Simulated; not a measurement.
# Sc2SiS: the cost of one run

Program: an electronic-structure code. Level of theory: DFT PBE, scalar-relativistic, plane waves, PAW. These are calculated values, not measurements.

## (1) The starting structure

Symmetry: P6_3/mmc, No. 194, hexagonal system. Conventional cell: a = 3.119 Å, b = 3.119 Å, c = 16.578 Å, α = 90.00°, β = 90.00°, γ = 120.00°. Sc (site symmetry 3m) has 3 Si at 2.30 Å and 1 S at 2.72 Å in its first shell of neighbours. Around Si (site symmetry -6m2) lie 6 Sc at 2.30 Å. S (site symmetry -3m) has 2 Sc at 2.72 Å in its first shell of neighbours.

Coordinates:

```cif
data_structure
_symmetry_space_group_name_H-M 'P6_3/mmc'
_symmetry_Int_Tables_number 194
_cell_length_a 3.1190
_cell_length_b 3.1190
_cell_length_c 16.5776
_cell_angle_alpha 90.000
_cell_angle_beta 90.000
_cell_angle_gamma 120.000
_cell_volume 139.66
loop_
_atom_site_label
_atom_site_type_symbol
_atom_site_symmetry_multiplicity
_atom_site_Wyckoff_symbol
_atom_site_fract_x
_atom_site_fract_y
_atom_site_fract_z
_atom_site_occupancy
Sc1 Sc 4 e 0.00000 0.00000 0.16399 1
Si1 Si 2 c 0.66667 0.33333 0.75000 1
S1 S 2 a 0.00000 0.00000 0.00000 1
```

Recipe of the guess: species swapped into a database cell of TaPbS2 (P6_3/mmc, No. 194), with Si on the Ta sites, S on the Pb sites and Sc on the S sites. Its size is a rough estimate.

## (2) A first look at the guess

The input, input.yaml:

```yaml
crystal:
  lattice:
    - [3.11900648, 0.0, 0.0]
    - [-1.55950324, 2.70113885, 0.0]
    - [0.0, 0.0, 16.57755951]
  atoms:
    - { symbol: Sc, position: [0.0, 0.0, 0.16398846] }
    - { symbol: Sc, position: [0.0, 0.0, 0.66398846] }
    - { symbol: Sc, position: [0.0, 0.0, 0.33601154] }
    - { symbol: Sc, position: [0.0, 0.0, 0.83601154] }
    - { symbol: Si, position: [0.66666667, 0.33333333, 0.75] }
    - { symbol: Si, position: [0.33333333, 0.66666667, 0.25] }
    - { symbol: S, position: [0.0, 0.0, 0.0] }
    - { symbol: S, position: [0.0, 0.0, 0.5] }
basis:
  ecutwfc: 420
kpoints:
  mp_grid: { grid: [6, 6, 1] }
hamiltonian:
  xc: pbe
scf:
  occupations: { method: gaussian, width: 0.1 }
  lower_state_search: "off"
output:
  forces: true
  stress: true
  eigenvalues: true
```

On the command line:

```
> dft run input.yaml --threads 1 --pin off --max-ram 2560MiB --backend cpu --events-out ev --progress --plain --runs-dir out
```

Q: Estimate wall time and peak memory on 1 thread of AMD EPYC (Zen 3), shared host.

About 6.8 s, with a peak of 0.43 GiB.
